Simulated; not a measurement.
# As4 (arsenic tetramer): B3LYP/6-31G(d) (spherical functions)

Aim: the vertical ionisation energy of As4 (arsenic tetramer) at B3LYP/6-31G* (spherical functions), from 2 runs. 

Program for the calculation: unnamed code.

24 further runs of the same task are left out: 7 that didn't finish, 17 set aside as unsound or not needed. Runs told in other sessions of the task aren't counted.

## Step 1: The structure to begin with

As4: 4 atoms, total charge 0, spin state singlet. SMILES: `[As]12[As]3[As]1[As]23`. The coordinates come from a PBE0-D4/def2-TZVP relaxation.

Bond lengths: As1–As2 2.424 Å, As1–As3 2.424 Å, As2–As3 2.424 Å, As1–As4 2.424 Å, As2–As4 2.424 Å, As3–As4 2.424 Å. Some angles: As1–As2–As3 60.0°, As1–As2–As4 60.0°, As3–As2–As4 60.0°, As2–As1–As3 60.0°, As2–As1–As4 60.0°, As3–As1–As4 60.0°, As1–As3–As2 60.0°, As1–As3–As4 60.0°, As2–As3–As4 60.0°, As1–As4–As2 60.0°.

## Step 2: A single-point energy at B3LYP/6-31G(d) (spherical functions)

Contents of in.yaml:

```yaml
crystal:
  periodic: [false, false, false]
  atoms:
    - {symbol: As, position_ang: [0.408230, -1.037610, 0.980150]}
    - {symbol: As, position_ang: [-0.244980, 1.281220, 0.708840]}
    - {symbol: As, position_ang: [-1.243230, -0.430680, -0.687660]}
    - {symbol: As, position_ang: [1.079970, 0.187070, -1.001320]}
basis:
  gaussian: {orbitals: 6-31G_st_-spherical.json}
hamiltonian: {xc: {name: B3LYP}}
accuracy: high
output: {orbitals: {seedname: orbitals}}
```

The basis set 6-31G* is read from a file made from the Basis Set Exchange's data (not shown).

Run with:

```console
$ dft run in.yaml --threads 1 --pin off --max-ram 3480MiB --events-out events.jsonl --progress --plain --runs-dir runs
```

The program printed:

```text
Warning: RAYON_NUM_THREADS=1 ignored (pool sized by the plan → 1); use --threads N
Functional definition: B3LYP
  name "B3LYP"
  parameter a0 = 0.2
  parameter ax = 0.72
  parameter ac = 0.81
  exchange = (1 - a0 - ax)*slater_x + ax*b88_x + a0*exact_x
  correlation = (1 - ac)*vwn_rpa_c + ac*lyp_c
2490 factors; integrals over basis functions are off by at most 3.9e-9 eV
mean field evaluation 1: about -243340.2333 eV, gradient 1.6e1 eV
mean field evaluation 2: about -243340.2004 eV, gradient 1.4e1 eV
mean field evaluation 4: about -243340.7245 eV, gradient 4.4e-1 eV
mean field evaluation 8: about -243340.8330 eV, gradient 2.6e-3 eV
mean field evaluation 16: about -243340.8330 eV, gradient 3.5e-7 eV
mean field -243340.83301964 eV, -8942.6106711311 hartree, gradient 5.4e-9 eV, S^2 0.000000; 0 other end points of the search recorded, 0 dependent functions left out
reference -243340.83304987 eV, -8942.6106722418 hartree; 66, 66 occupied and 62, 62 virtual orbitals, 2490 factors
Total energy: -243340.83304987 eV, -8942.6106722418 hartree
```

Run time: 11 s. Hardware: 1 thread of Intel Xeon Platinum 8559C (Emerald Rapids), shared host; peak memory 0.69 GiB.

## Step 3: The doublet cation, same level

Contents of molecule.yaml:

```yaml
crystal:
  periodic: [false, false, false]
  atoms:
    - {symbol: As, position_ang: [0.408230, -1.037610, 0.980150]}
    - {symbol: As, position_ang: [-0.244980, 1.281220, 0.708840]}
    - {symbol: As, position_ang: [-1.243230, -0.430680, -0.687660]}
    - {symbol: As, position_ang: [1.079970, 0.187070, -1.001320]}
basis:
  gaussian:
    orbitals: 6-31G_st_-spherical.json
hamiltonian:
  xc: {name: B3LYP}
total_charge: 1
accuracy: high
magnetization:
  spin_polarized: true
  initial_magnetization: 1
output: {orbitals: {seedname: orbitals}}
```

The basis set 6-31G* is read from a file made from the Basis Set Exchange's data (not shown).

Run with:

```console
$ dft run molecule.yaml --threads 1 --pin off --max-ram 3480MiB --events-out events.jsonl --progress --plain --runs-dir runs
```

The program printed (excerpt; [...] marks lines left out):

```text
Warning: RAYON_NUM_THREADS=1 ignored (pool sized by the plan → 1); use --threads N
[... 2 set-up lines as earlier in the session ...]
[...]
2490 factors; integrals over basis functions are off by at most 3.9e-9 eV
[...]
mean field -243332.00788241 eV, -8942.2863533196 hartree, gradient 7.5e-8 eV, S^2 0.753791; 6 other end points of the search recorded, 0 dependent functions left out
reference -243332.00791460 eV, -8942.2863545026 hartree; 66, 65 occupied and 62, 63 virtual orbitals, 2490 factors
Total energy: -243332.00791460 eV, -8942.2863545026 hartree
```

Wall time 2.4 min (1 thread of Intel Xeon Platinum 8559C (Emerald Rapids), shared host); peak memory 1.2 GiB.

## Step 4: Outcome

At B3LYP/6-31G* (spherical functions):

| quantity | value |
| --- | --- |
| singlet As4: total energy | -8942.61067 Eh |
| singlet As4: HOMO energy | -6.73 eV |
| singlet As4: LUMO energy | -1.15 eV |
| singlet As4: HOMO–LUMO gap | 5.57 eV |
| doublet cation: total energy | -8942.28635 Eh |
| doublet cation: HOMO energy (highest over α and β) | -12.22 eV |
| doublet cation: LUMO energy (lowest over α and β) | -10.93 eV |
| doublet cation: ⟨S²⟩ | 0.754 |
| vertical ionisation energy (to the doublet cation) | 8.825 eV |

**Reading.** Removing an electron at fixed nuclei costs 8.83 eV (204 kcal/mol). −ε(HOMO) before ionisation, 6.73 eV, is 2.10 eV below this ionisation energy.
